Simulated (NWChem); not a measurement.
Lowest excitation of trans-dichloroethylene (C2H2Cl2)

SMILES: Cl/C=C/Cl
```xyz
6

Cl    -2.1351    -0.3540     0.0000
C     -0.5566     0.3678     0.0000
C      0.5566    -0.3678     0.0000
Cl     2.1351     0.3540     0.0000
H     -0.5510     1.4596     0.0000
H      0.5510    -1.4596     0.0000
```
Charge 0, spin multiplicity 1.

Everything below was run with NWChem. The geometry was optimised at B3LYP/def2-SVP, a minimum by its harmonic frequencies.

Basis set: def2-SVP.

Costs are rough ratios of processor time within this set of runs, SCF included, with CIS as 1.

The correlated methods keep 12 core orbitals frozen. B3LYP has NWChem's definition, with VWN1-RPA local correlation. GW and range-separated runs recompute their integrals, the others keep them in memory, which bears on the times. No row is a measurement; the coupled-cluster row has its own basis-set and correlation limits.

```json
[
 {"method": "CIS", "lowest vertical singlet excitation energy (eV)": "7.25", "relative cost": "1"},
 {"method": "TD-PBE", "lowest vertical singlet excitation energy (eV)": "(withheld)", "relative cost": "under 3"},
 {"method": "TD-B3LYP", "lowest vertical singlet excitation energy (eV)": "(withheld)", "relative cost": "4"},
 {"method": "TDA-CAM-B3LYP", "lowest vertical singlet excitation energy (eV)": "(withheld)", "relative cost": "7"},
 {"method": "EOM-CCSD", "lowest vertical singlet excitation energy (eV)": "(withheld)", "relative cost": "10"}
]
```

Fill in the missing entries.


- TD-PBE, lowest vertical singlet excitation energy (eV): 5.83
- TD-B3LYP, lowest vertical singlet excitation energy (eV): 6.14
- TDA-CAM-B3LYP, lowest vertical singlet excitation energy (eV): 6.47
- EOM-CCSD, lowest vertical singlet excitation energy (eV): 6.87
